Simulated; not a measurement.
# GdAgGe (P-62m): the equilibrium volume, part 2 of 2

Aim: the volume at which the pressure of GdAgGe (P-62m) vanishes. The start comes from a prototype table, not from a measured structure.

DFT PBEsol, scalar-relativistic, plane waves, PAW.

**3. Full relaxation**

input.yaml

```yaml
crystal:
  lattice:
    - [7.43286173, 0.0, 0.0]
    - [-3.71643086, 6.43704708, 0.0]
    - [0.0, 0.0, 3.97421798]
  atoms:
    - { symbol: Gd, position: [0.592, 0.0, 0.5], spin: 7.69 }
    - { symbol: Gd, position: [0.0, 0.592, 0.5], spin: 7.69 }
    - { symbol: Gd, position: [0.408, 0.408, 0.5], spin: 7.69 }
    - { symbol: Ag, position: [0.3333333333, 0.6666666667, 0.0] }
    - { symbol: Ag, position: [0.6666666667, 0.3333333333, 0.0] }
    - { symbol: Ag, position: [0.0, 0.0, 0.5] }
    - { symbol: Ge, position: [0.248, 0.0, 0.0] }
    - { symbol: Ge, position: [0.0, 0.248, 0.0] }
    - { symbol: Ge, position: [0.752, 0.752, 0.0] }
basis:
  ecutwfc: 420
kpoints:
  mp_grid: { grid: [6, 6, 8] }
hamiltonian:
  xc: pbesol
scf:
  occupations: { method: gaussian, width: 0.05 }
  lower_state_search: "off"
output:
  forces: true
  stress: true
  eigenvalues: true
  populations: true
  hubbard: { sites: [{ species: Gd, l: f }] }
magnetization:
  spin_polarized: true
relax:
  adjacent_minimum: "off"
  f_tol: 0.005
  max_steps: 80
  cell: { stress_tol: 0.05 }
```

Command:

```
dft run input.yaml --threads 8 --pin off --max-ram 14336MiB --backend cpu --events-out ev --progress --plain --runs-dir out
```

Log:

```text
Warning: RAYON_NUM_THREADS=8 ignored (pool sized by the plan → 8); use --threads N
Gd: projections on atomic orbitals take those of the free atom [Kr 4d10] 4f7 5s2 5p6 5d1 6s2, of charge +0.00 (hamiltonian.pseudopotentials.projection_atoms); the dataset's partial waves leave at most 2.5e-4 of an orbital's norm unspanned inside its sphere
Engine: dft, aarch64-unknown-linux-gnu
Pseudopotentials: kind: paw
Pseudopotential: Gd, paw, valence charge 18, recommended cutoff 420 eV (normal), Gd.paw
Pseudopotential: Ag, paw, valence charge 19, recommended cutoff 420 eV (normal), Ag.paw
Pseudopotential: Ge, paw, valence charge 14, recommended cutoff 420 eV (normal), Ge.paw
Functional definition: PBEsol
  exchange = pbesol_x
  correlation = pbesol_c
Crystal: 9 atoms, lattice volume = 190.149 Å³
Basis set: ecut = 420 eV, 3769 PW (Γ), exchange–correlation on 100×100×54 points (8 copies of the dense FFT grid, shifted against one another)
Bands: 106, of which v1, the nominal top of the filled ones, is band 77 counted from 1 (76 counted from 0)
Symmetry: 12 space group operations
Space group: P-62m (ITA 189), of the structure as read, at distance tolerance 5.8e-5 Å
Magnetic group: BNS 189.221 (UNI 1451), of the structure as read, at distance tolerance 5.8e-5 Å
k-points: 35 of 288 (time reversal used)
Non-local potential: Gd, projectors of the file, l = 0: 3, l = 1: 2, l = 2: 2, l = 3: 3
Non-local potential: Ag, projectors of the file, l = 0: 3, l = 1: 2, l = 2: 2, l = 3: 1
Non-local potential: Ge, projectors of the file, l = 0: 2, l = 1: 2, l = 2: 3, l = 3: 1
PAW form: soft (Blöchl's): semilocal exchange-correlation on the pseudo side does not see the compensation charge
PAW frozen core: Gd, regenerated for the run's functional, and the local potential with it (the file was generated under x = pbe(κ = 0.804, μ = 0.2195149727645171), c = pbe(β = 0.06672455060314922))
PAW frozen core: Ag, regenerated for the run's functional, and the local potential with it (the file was generated under x = pbe(κ = 0.804, μ = 0.2195149727645171), c = pbe(β = 0.06672455060314922))
PAW frozen core: Ge, regenerated for the run's functional, and the local potential with it (the file was generated under x = pbe(κ = 0.804, μ = 0.2195149727645171), c = pbe(β = 0.06672455060314922))
PAW one-centre angular grid: Gd, 590 points (default); XC on 64 Gauss nodes
PAW one-centre angular grid: Ag, 590 points (default); XC on 64 Gauss nodes
PAW one-centre angular grid: Ge, 590 points (default); XC on 64 Gauss nodes
Initial density: superposition of atomic densities (chi_scale 0.1, normalization cell, long waves kept (reshape's long-wave potential 0.01 eV rms))
Starting moments: Σ|m| = 23.07 μB on 3 of 9 sites
Initial wavefunctions: pseudopotential atomic-orbital guess
Functional: x = pbesol(κ = 0.804, μ = 0.12345679012345678), c = pbesol(β = 0.046)
SCF iter   1: F=—  HF=-63021.134654 eV  |F-HF|=—  |Δ(HF+E_count)|=         —  Δρ=1.88e-1 (↑1.88e-1 ↓1.33e-1)  dr2=2.19e2  dr2_m=1.43e1  M=17.356 μB ∫|m|=17.623 μB  β_m=0.10  ethr=3.10e-3  ⟨swp⟩=5.5  Hψ=23040  notcnv=0  defer=51
Mixer restart at iter 1: flushing history
preconditioner: auto → Kerker (q_TF=auto, 2.631 Å⁻¹)  [metal: Δε(μ)=0.001 eV  Ē_g=12.911 eV  σ=0.050 eV  W_gap=0.02  n_scr=68 (ndim 8)  ℏωp=29.9 eV  f_vac=0.000  D(μ)=84.25/eV (n_scr^D=2290)]
spin=Collinear: Kerker preconditioning applied to the charge; magnetization (m = ρ↑ − ρ↓) channel mixes plain (no charge-response kernel on spin).
SCF iter   2: F=—  HF=-63014.702443 eV  |F-HF|=—  |Δ(HF+E_count)|=    6.43e0  Δρ=1.96e-1 (↑1.44e-1 ↓1.96e-1)  dr2=3.10e1  dr2_m=4.58e1  M=22.926 μB ∫|m|=23.294 μB  β_m=0.26  ethr=3.10e-3  ⟨swp⟩=3.6  Hψ=13609  notcnv=0  defer=998
Mixer restart at iter 2: flushing history
SCF iter   3: F=—  HF=-63012.376607 eV  |F-HF|=—  |Δ(HF+E_count)|=    2.33e0  Δρ=1.50e-1 (↑1.09e-1 ↓1.50e-1)  dr2=2.20e1  dr2_m=2.62e1  M=22.605 μB ∫|m|=22.912 μB  β_m=0.47  ethr=3.10e-3  ⟨swp⟩=2.8  Hψ=14083  notcnv=0  defer=890
Mixer restart at iter 3: flushing history
SCF iter   4: F=—  HF=-63009.025004 eV  |F-HF|=—  |Δ(HF+E_count)|=    3.35e0  Δρ=8.10e-2 (↑6.10e-2 ↓8.10e-2)  dr2=1.22e1  dr2_m=7.21e0  M=21.886 μB ∫|m|=22.125 μB  β_m=1.00  ethr=3.10e-3  ⟨swp⟩=2.1  Hψ=12735  notcnv=0  defer=890
SCF iter   5: F=—  HF=-63007.032106 eV  |F-HF|=—  |Δ(HF+E_count)|=    1.99e0  Δρ=2.83e-2 (↑9.97e-3 ↓2.83e-2)  dr2=2.18e0  dr2_m=2.22e-1  M=21.784 μB ∫|m|=22.014 μB  β_m=1.00  ethr=3.10e-3  ⟨swp⟩=2.4  Hψ=12886  notcnv=0  defer=926
SCF iter   6: F=—  HF=-63010.452138 eV  |F-HF|=—  |Δ(HF+E_count)|=    3.42e0  Δρ=1.08e-2 (↑1.08e-2 ↓9.18e-3)  dr2=7.69e-1  dr2_m=4.54e-3  M=21.463 μB ∫|m|=21.664 μB  β_m=0.30  ethr=1.43e-3  ⟨swp⟩=2.5  Hψ=13031  notcnv=0  defer=932
SCF iter   7: F=—  HF=-63012.956512 eV  |F-HF|=—  |Δ(HF+E_count)|=    2.50e0  Δρ=3.68e-3 (↑3.26e-3 ↓3.68e-3)  dr2=5.97e-2  dr2_m=7.36e-3  M=21.265 μB ∫|m|=21.453 μB  β_m=0.30  ethr=5.03e-4  ⟨swp⟩=2.5  Hψ=12745  notcnv=0  defer=932
Mixer restart at iter 7: flushing history
spin-set hold released at iteration 7 (site moments contracting): the magnetisation degrees of freedom join the quasi-Newton model from the next iteration; the mixer history was flushed
SCF iter   8: F=—  HF=-63014.065962 eV  |F-HF|=—  |Δ(HF+E_count)|=    1.11e0  Δρ=4.99e-3 (↑2.35e-3 ↓4.99e-3)  dr2=1.13e-1  dr2_m=8.85e-3  M=21.413 μB ∫|m|=21.619 μB  β_m=0.65  ethr=3.90e-5  ⟨swp⟩=2.5  Hψ=14801  notcnv=0  defer=943
SCF iter   9: F=—  HF=-63016.307720 eV  |F-HF|=—  |Δ(HF+E_count)|=    2.24e0  Δρ=8.66e-2 (↑1.06e-2 ↓8.66e-2)  dr2=1.63e1  dr2_m=2.91e0  M=18.985 μB ∫|m|=19.144 μB  β_m=0.39  ethr=3.90e-5  ⟨swp⟩=3.5  Hψ=15234  notcnv=0  defer=943  recentre
SCF iter  10: F=—  HF=-63015.187944 eV  |F-HF|=—  |Δ(HF+E_count)|=    1.12e0  Δρ=6.12e-3 (↑1.20e-3 ↓6.12e-3)  dr2=1.10e-1  dr2_m=1.22e-2  M=21.451 μB ∫|m|=21.648 μB  β_m=0.41  ethr=3.90e-5  ⟨swp⟩=4.5  Hψ=17677  notcnv=0  defer=958
SCF iter  11: F=—  HF=-63015.177270 eV  |F-HF|=—  |Δ(HF+E_count)|=   1.07e-2  Δρ=4.34e-3 (↑6.63e-4 ↓4.34e-3)  dr2=5.22e-2  dr2_m=6.87e-3  M=21.418 μB ∫|m|=21.612 μB  β_m=0.47  ethr=3.90e-5  ⟨swp⟩=1.8  Hψ=9235  notcnv=0  defer=917
SCF iter  12: F=—  HF=-63015.166683 eV  |F-HF|=—  |Δ(HF+E_count)|=   1.06e-2  Δρ=3.48e-4 (↑3.48e-4 ↓2.01e-4)  dr2=5.62e-4  dr2_m=6.08e-5  M=21.349 μB ∫|m|=21.534 μB  β_m=0.57  ethr=3.41e-5  ⟨swp⟩=2.2  Hψ=9696  notcnv=0  defer=917
SCF iter  13: F=—  HF=-63015.167056 eV  |F-HF|=—  |Δ(HF+E_count)|=   3.74e-4  Δρ=1.42e-4 (↑1.42e-4 ↓1.14e-4)  dr2=2.41e-4  dr2_m=4.84e-6  M=21.351 μB ∫|m|=21.535 μB  β_m=0.78  ethr=3.67e-7  ⟨swp⟩=2.0  Hψ=10514  notcnv=0  defer=917
SCF iter  14: F=—  HF=-63015.167078 eV  |F-HF|=—  |Δ(HF+E_count)|=   2.17e-5  Δρ=7.73e-5 (↑6.17e-5 ↓7.73e-5)  dr2=4.69e-5  dr2_m=4.43e-7  M=21.346 μB ∫|m|=21.529 μB  β_m=0.79  ethr=1.58e-7  ⟨swp⟩=2.0  Hψ=11070  notcnv=0  defer=917
SCF iter  15: F=—  HF=-63015.167151 eV  |F-HF|=—  |Δ(HF+E_count)|=   7.34e-5  Δρ=1.97e-4 (↑2.24e-5 ↓1.97e-4)  dr2=9.17e-5  dr2_m=1.52e-5  M=21.344 μB ∫|m|=21.527 μB  β_m=0.79  ethr=3.07e-8  ⟨swp⟩=2.0  Hψ=10793  notcnv=0  defer=917
SCF iter  16: F=—  HF=-63015.167138 eV  |F-HF|=—  |Δ(HF+E_count)|=   1.31e-5  Δρ=8.92e-5 (↑1.05e-5 ↓8.92e-5)  dr2=1.58e-5  dr2_m=3.85e-6  M=21.346 μB ∫|m|=21.529 μB  β_m=0.71  ethr=3.07e-8  ⟨swp⟩=2.2  Hψ=9264  notcnv=0  defer=917
SCF iter  17: F=—  HF=-63015.167136 eV  |F-HF|=—  |Δ(HF+E_count)|=   2.66e-6  Δρ=5.59e-6 (↑5.59e-6 ↓5.56e-6)  dr2=1.46e-7  dr2_m=3.76e-8  M=21.348 μB ∫|m|=21.531 μB  β_m=0.69  ethr=1.03e-8  ⟨swp⟩=1.9  Hψ=7590  notcnv=0  defer=917
iter 18 did not close the SCF: its close was put off until two iterations running show no level that it waits for move by more than its bar (scf_convergence_deferred on its scf_iter line)
SCF iter  18: F=-63015.167136 eV  HF=-63015.167136 eV  |F-HF|=1.15e-8  |Δ(HF+E_count)|=   9.66e-9  Δρ=4.27e-6 (↑1.45e-6 ↓4.27e-6)  dr2=3.53e-8  dr2_m=1.06e-8  M=21.347 μB ∫|m|=21.531 μB  β_m=0.84  ethr=6.54e-11  ⟨swp⟩=11.7  Hψ=34786  notcnv=0
iter 19 did not close the SCF: its close was put off until two iterations running show no level that it waits for move by more than its bar (scf_convergence_deferred on its scf_iter line)
SCF iter  19: F=-63015.167136 eV  HF=-63015.167136 eV  |F-HF|=3.03e-9  |Δ(HF+E_count)|=   1.16e-8  Δρ=8.56e-7 (↑6.88e-7 ↓8.56e-7)  dr2=3.80e-9  dr2_m=1.54e-10  M=21.347 μB ∫|m|=21.531 μB  β_m=0.91  ethr=2.31e-11  ⟨swp⟩=1.7  Hψ=19093  notcnv=0
SCF iter  20: F=-63015.167136 eV  HF=-63015.167136 eV  |F-HF|=9.60e-10  |Δ(HF+E_count)|=  1.46e-11  Δρ=3.29e-7 (↑3.29e-7 ↓3.28e-7)  dr2=7.74e-10  dr2_m=1.80e-11  M=21.347 μB ∫|m|=21.531 μB  ethr=2.48e-12  ⟨swp⟩=1.1  Hψ=19404  notcnv=0
SCF 1 converged in 20 iterations: F = -63015.167136 eV  dr2 = 7.74e-10
relax step   1: F+E_penalty+E_count = -63015.16713566 eV  Δ(F+E_penalty+E_count) = +0.000e0 eV  max|allowed force component| = 4.358e-1 eV/Å  Δτ_max = 0.0000 Å  P = -0.846 GPa  Ω = 190.149 Å³  (20 SCF iters, dr2 threshold 1.00e-7 eV, accepted)
[... from here on, the SCF cycles and remarks between the steps are left out ...]
relax step   2: F+E_penalty+E_count = -63015.33824407 eV  Δ(F+E_penalty+E_count) = -1.711e-1 eV  max|allowed force component| = 2.476e-1 eV/Å  Δτ_max = 0.1157 Å  P = +1.018 GPa  Ω = 186.011 Å³  energy of the carried Pulay correction = +9.399e-4 eV  (9 SCF iters, dr2 threshold 9.00e-7 eV, accepted)
relax step   3: F+E_penalty+E_count = -63015.35853845 eV  Δ(F+E_penalty+E_count) = -2.029e-2 eV  max|allowed force component| = 8.141e-2 eV/Å  Δτ_max = 0.0545 Å  P = -0.624 GPa  Ω = 189.584 Å³  energy of the carried Pulay correction = +1.271e-4 eV  (9 SCF iters, dr2 threshold 9.00e-7 eV, accepted)
relax step   4: F+E_penalty+E_count = -63015.36660078 eV  Δ(F+E_penalty+E_count) = -8.062e-3 eV  max|allowed force component| = 3.371e-3 eV/Å  Δτ_max = 0.0222 Å  P = -0.032 GPa  Ω = 188.097 Å³  energy of the carried Pulay correction = +4.635e-4 eV  (7 SCF iters, dr2 threshold 9.00e-7 eV, accepted)
relax step   5: F+E_penalty+E_count = -63015.36703181 eV  Δ(F+E_penalty+E_count) = -4.310e-4 eV  max|allowed force component| = 5.309e-3 eV/Å  Δτ_max = 0.0039 Å  P = +0.012 GPa  Ω = 187.972 Å³  energy of the carried Pulay correction = +4.920e-4 eV  (8 SCF iters, dr2 threshold 2.19e-8 eV, accepted)
relax step   6: F+E_penalty+E_count = -63015.36707491 eV  Δ(F+E_penalty+E_count) = -4.310e-5 eV  max|allowed force component| = 1.453e-4 eV/Å  Δτ_max = 0.0022 Å  P = +0.005 GPa  Ω = 187.985 Å³  energy of the carried Pulay correction = +4.891e-4 eV  (8 SCF iters, dr2 threshold 1.76e-9 eV, accepted)
relax step   7: F+E_penalty+E_count = -63015.36665994 eV  Δ(F+E_penalty+E_count) = +4.150e-4 eV  max|allowed force component| = 1.713e-4 eV/Å  Δτ_max = 0.0000 Å  P = +0.009 GPa  Ω = 187.985 Å³  stress off target by 1.63e-2 GPa  SCF on the basis re-selected at this cell (its energy is not comparable with the rows above)  (8 SCF iters)
basis re-selected at this cell: Δ(F+E_penalty+E_count) = +4.150e-4 eV, ΔP = +0.004 GPa vs the last step (what re-selecting the basis moved, of the pressure what is left beyond the Pulay correction that the steps carried, after the strain that the cell walked since its last selection, with what the two solves' SCF thresholds leave and, on support functions, any second-order correction that the steps lacked; it is no measure of the basis error at this ecutwfc). The dense FFT grid was sized anew with the basis: this SCF ran on 50×50×30 points, the steps before it on 50×50×27, so part of this shift can come from that change (see relax.cell in the input reference). This SCF's stress stands 1.63e-2 GPa from its target on what of the cell is left free (relax.cell.stress_tol is 5.00e-2 GPa) and its largest allowed force component is 1.71e-4 eV/Å (relax.f_tol is 5.00e-3 eV/Å): within both
SCF converged after 8 iterations
Magnetization: 21.4344 μB (87.2172 up, 65.7828 down)
Absolute magnetization: 21.6157 μB (∫|ρ↑−ρ↓|, with the PAW one-centre terms)
Spin contamination: 0.0743 ħ² per cell (⟨S²⟩ above its minimum at these occupations)
Per-site moments (μB) at R_I (Å): [(6.953138493779614, 1.1969461830115051), (6.953138493779611, 1.1969461830115053), (6.953138493779608, 1.1969461830115051), (0.01861341171064023, 1.1198924093187521), (0.0186134117106398, 1.1198924093187521), (-0.001135292017415748, 1.1581981620033488), (-0.018772908232540957, 1.1198924093187528), (-0.01877290823254164, 1.1198924093187521), (-0.018772908232541127, 1.1198924093187528)]
Free energy (F): -63015.366660 eV
Harris-Foulkes:  -63015.366660 eV  (|F-HF|=0.00e0)
Internal energy: -63015.360167 eV  (E = F + TS)
E sigma→0 (E₀):  -63015.363413 eV
Entropy (-TS):   -0.006493 eV (-0.721 meV/atom)
Fermi energy:    14.759070 eV
--- Per-component energies (eV) ---
  E_band       = -1043.471248
  E_kinetic    = 3126.892946
  E_local      = -19504.175034  (includes V_loc(G=0)·N_el)
  E_nonlocal   = 2379.897691
  E_hartree    = 8548.605415
  E_xc         = -1474.946702
  E_vxc        = -1660.031964  (∫ρ·V_xc dr)
  E_paw        = -36477.608231  (= ΣΔE_a)
  E_vpaw       = -2483.267725  (= ΣTr[D̂ρ^β])
  E_aug_tail   = 0.001803  (compensation charges beyond the density's cutoff)
  E_ewald      = -19619.733594
  E_core_change = 5.705538  (= ΣΔE_core)
  E_smearing   = -0.006493  (= −TS)
  E_closure    = -0.000000  (closes the sum)
  Σ components = -63015.366660   (vs F -63015.366660, Δ=0.00e0)
--- Forces (eV/Å), atoms counted from 1 ---
  atom   1  Gd    -0.00017125     0.00000000     0.00000000
  atom   2  Gd     0.00008563    -0.00014831     0.00000000
  atom   3  Gd     0.00008563     0.00014831     0.00000000
  atom   4  Ag     0.00000000     0.00000000     0.00000000
  atom   5  Ag     0.00000000    -0.00000000     0.00000000
  atom   6  Ag    -0.00000000     0.00000000     0.00000000
  atom   7  Ge    -0.00009660     0.00000000     0.00000000
  atom   8  Ge     0.00004830    -0.00008366     0.00000000
  atom   9  Ge     0.00004830     0.00008366     0.00000000
  max |Σ_I F_I| component: 6.22e-17 eV/Å
--- Stress (GPa, compression-positive) ---
        0.004646       0.000000       0.000000
       -0.000000       0.004646       0.000000
        0.000000       0.000000       0.016302
  P = ⅓ Tr σ = 0.0085 GPa (0.085 kbar)
--- Band table (eV; the first three rows and the last of 70) ---
  k-point 0 ↑: bands = ["-78.2217", "-78.2217", "-78.0217", "-41.7070", "-41.7069", "-41.6953", "-41.6953", "-41.6948", "-41.6948", "-41.5464", "-41.5464", "-41.4509", "-30.3865", "-30.3722", "-30.3722", "-9.5658", "-9.5567", "-9.5567", "-9.5493", "-9.5465", "-9.5465", "-9.5458", "-9.5458", "-9.5371", "-9.5107", "-9.5107", "-9.5099", "-9.5053", "-9.5053", "-9.5052", "-7.9774", "-7.9313", "-7.9313", "-7.8405", "-7.8146", "-7.7839", "-7.7839", "-7.7289", "-7.7289", "4.4186", "6.3133", "6.3133", "8.7250", "8.7934", "8.9553", "8.9553", "8.9735", "8.9735", "9.1005", "9.2055", "9.2055", "9.2499", "9.2499", "9.4105", "9.4105", "9.7674", "9.7674", "10.0777", "10.1180", "10.1338", "10.1338", "10.1598", "10.1731", "10.1769", "10.1769", "10.1802", "10.1802", "10.1821", "10.1922", "10.1922", "10.1953", "10.2073", "10.2150", "10.2434", "10.2434", "10.3219", "10.3219", "10.3396", "10.3396", "11.0457", "11.0457", "11.3197", "14.2428", "14.5745", "14.5745", "14.7319", "14.9543", "15.1486", "15.1486", "15.6059", "16.0511", "16.0511", "16.4210", "16.6684", "17.2788", "17.9460", "17.9460", "18.0573", "18.0573", "18.3716", "18.3716", "20.3395", "20.3395", "20.9267", "20.9267", "21.2582"]
[... 3 lines left out ...]
--- Relaxed structure (6 steps of the walk, 6 accepted, 1 SCFs on fresh bases) ---
  F+E_penalty+E_count = -63015.36665994 eV   max|allowed force component| = 1.713e-4 eV/Å   (the final SCF, on the basis selected at the relaxed cell)
  cell:  # Å, volume = 187.9848 Å³
    - [7.278515851188501, -2.8268069973148902e-9, 0.0]
    - [-3.639257923146164, 6.303379630390363, 0.0]
    - [0.0, 0.0, 4.097381805334783]
  atoms:
    - { symbol: Gd, position: [0.6013352480481698, -6.449249613582869e-19, 0.49999999999999994] }
    - { symbol: Gd, position: [-5.551115123125783e-17, 0.6013352480481698, 0.49999999999999994] }
    - { symbol: Gd, position: [0.39866475195183015, 0.39866475195183004, 0.49999999999999994] }
    - { symbol: Ag, position: [0.3333333333333333, 0.6666666666666666, 0.0] }
    - { symbol: Ag, position: [0.6666666666666667, 0.3333333333333333, 0.0] }
    - { symbol: Ag, position: [-1.8975605121551757e-19, -1.8340330347875503e-19, 0.49999999999999994] }
    - { symbol: Ge, position: [0.26378800833315197, -1.2879846562846608e-18, 0.0] }
    - { symbol: Ge, position: [2.7755575615628914e-17, 0.263788008333152, 0.0] }
    - { symbol: Ge, position: [0.7362119916668481, 0.736211991666848, 0.0] }
--- Löwdin populations: 9 sites ---
  site symbol       q [e]    m [muB]
     0     Gd     17.8964     7.1611
     1     Gd     17.8964     7.1611
     2     Gd     17.8964     7.1611
     3     Ag     18.3720     0.0087
     4     Ag     18.3720     0.0087
     5     Ag     18.3107     0.0005
     6     Ge     14.5816    -0.0335
     7     Ge     14.5816    -0.0335
     8     Ge     14.5816    -0.0335
  spilling = 0.003342 (of n_electrons = 153.000000)
--- Occupation matrices: 3 shells (Löwdin-built; ε = 2.00e-2, provisional) ---
  Gd0 f_4F: site group C2v (mm2)
  Gd0 f_4F up     Tr n = 6.9949  λ = 0.999 0.999 0.999 0.999 0.999 0.999 1.000  [7× z3 0.14 A1(0.29)]
  Gd0 f_4F dn     Tr n = 0.1496  λ = 0.013 0.016 0.020 0.020 0.023 0.026 0.031  [7× z3 0.14 A1(0.29)]
  Gd1 f_4F: site group C2v (mm2)
  Gd1 f_4F up     Tr n = 6.9949  λ = 0.999 0.999 0.999 0.999 0.999 0.999 1.000  [7× z3 0.14 A1(0.29)]
  Gd1 f_4F dn     Tr n = 0.1496  λ = 0.013 0.016 0.020 0.020 0.023 0.026 0.031  [7× z3 0.14 A1(0.29)]
  Gd2 f_4F: site group C2v (mm2)
  Gd2 f_4F up     Tr n = 6.9949  λ = 0.999 0.999 0.999 0.999 0.999 0.999 1.000  [7× z3 0.14 A1(0.29)]
  Gd2 f_4F dn     Tr n = 0.1496  λ = 0.013 0.016 0.020 0.020 0.023 0.026 0.031  [7× z3 0.14 A1(0.29)]
  Tr n, λ and their labels are of the run-group-symmetrised matrices; stabiliser: 12 of 24 elements of G0×{1,Θ} (closed), max defect 4.3e-15 at τ = 4.2e-3
```

Wall time 2.9 min (8 threads of Arm Neoverse V2, shared host); peak memory 1.8 GiB.

How the relaxation went:

| step | energy from step 1 (meV/atom) | largest force component (eV/Å) | pressure (GPa) | volume (Å³/atom) |
| --- | --- | --- | --- | --- |
| 1 | 0.0 | 0.436 | -0.85 | 21.128 |
| 2 | -19.0 | 0.248 | 1.02 | 20.668 |
| 3 | -21.3 | 0.081 | -0.62 | 21.065 |
| 4 | -22.2 | 0.003 | -0.03 | 20.900 |
| 5 | -22.2 | 0.005 | 0.01 | 20.886 |
| 6 | -22.2 | 0.000 | 0.00 | 20.887 |
| 7 | -22.2 | 0.000 | 0.01 | 20.887 |

Step 1 is the start. Step 7 repeats the geometry before it on a plane-wave basis chosen anew for the final cell, which leaves the energy as it was. The run keeps the 12 symmetry operations that it found, so it can't reach a distortion that breaks them.

In short: volume 20.887 Å³/atom, pressure 0.01 GPa, a metal on this mesh, spin moments in the atoms' spheres Gd 6.95 μB.

**4. The cell, before and after**

How the cell compares, before and after:

| cell as typed | before | after | change |
| --- | --- | --- | --- |
| a (Å) | 7.433 | 7.279 | -2.1 % |
| b (Å) | 7.433 | 7.279 | -2.1 % |
| c (Å) | 3.974 | 4.097 | +3.1 % |
| volume (Å³/atom) | 21.128 | 20.887 | -1.1 % |
| shortest distance (Å) | 2.710 | 2.715 | +0.2 % |
| space group | P-62m | P-62m | same |

**5. Results**

What follows sums up all 2 parts. Changes of volume or cell count from the first structure of part 1.

| quantity | value |
| --- | --- |
| volume | 20.887 Å³/atom |
| pressure | 0.01 GPa |
| conventional cell | a = 7.279 Å, b = 7.279 Å, c = 4.097 Å, α = 90.00°, β = 90.00°, γ = 120.00° |
| gap on the mesh | none (metal) |
| spin moments in spheres | Gd 6.95 μB |

What this shows: From the first run shown, the volume went from 21.13 to 20.89 Å³/atom (-1.1 %) in 2 runs, where the pressure is zero within 0.01 GPa. No U acts on the 4f shell, so its levels can lie too near the Fermi level. Spin–orbit coupling is left out, though the cell holds Gd; it splits the 4f levels.
